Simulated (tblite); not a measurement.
# C4H9F3N2Si: the cost of one run

Programs: tblite 0.8.0 and PySCF 2.14.0, with density-fitted response routines of our own. Each step states its level of theory. These are calculated values for one molecule in the gas phase, unless marked as measured. Atoms count from 0, in the outputs and in this text.

### Step 1. Starting geometry

19 atoms, charge 0, multiplicity 1; geometry from: force field or distance geometry start.

Bonds of the start (Å): C0–C1 1.50, C1–C2 1.37, C2–C3 1.48, C3–F4 1.34, C3–F5 1.36, C3–F6 1.36, C1–Si7 1.82, Si7–N8 1.68, Si7–N9 1.68, C0–H10 1.10, C0–H11 1.08, C0–H12 1.08, C2–H13 1.09, Si7–H14 1.48, N8–H15 1.03, N8–H16 1.02, N9–H17 1.02, N9–H18 1.02.

### Step 2. Relaxing the molecule with GFN2-xTB

What the job is given:

```
{"job": {"kind": "relax", "xc": "GFN2-xTB", "basis": "xTB"}, "charge": 0, "multiplicity": 1}
C      0.531100     1.858700    -0.118500
C      0.126200     0.418900     0.034900
C      0.827400    -0.462600     0.821800
C      2.021900    -0.185700     1.647900
F      3.114500     0.060400     0.903600
F      2.319600    -1.260400     2.434800
F      1.851600     0.868900     2.481500
Si    -1.355900    -0.090600    -0.899900
N     -2.236200    -1.239900    -0.040200
N     -0.923100    -1.117300    -2.154100
H     -0.255700     2.520200     0.285400
H      1.452100     2.101400     0.401100
H      0.671900     2.112100    -1.163900
H      0.488100    -1.492900     0.892400
H     -2.234600     0.998700    -1.370500
H     -2.816200    -0.760400     0.662700
H     -2.893700    -1.654700    -0.693800
H     -0.544900    -1.968400    -1.740300
H     -0.154000    -0.697200    -2.674600
```

On the command line:

```bash
> OMP_NUM_THREADS=1 python probes_run.py task.json out
```

One launch serves the whole session: the jobs run in the order shown.

Q: Estimate the wall time and peak memory of this first job on 1 thread of Arm Neoverse N1, shared host.

About 1.2 s, with a peak of 0.18 GiB.
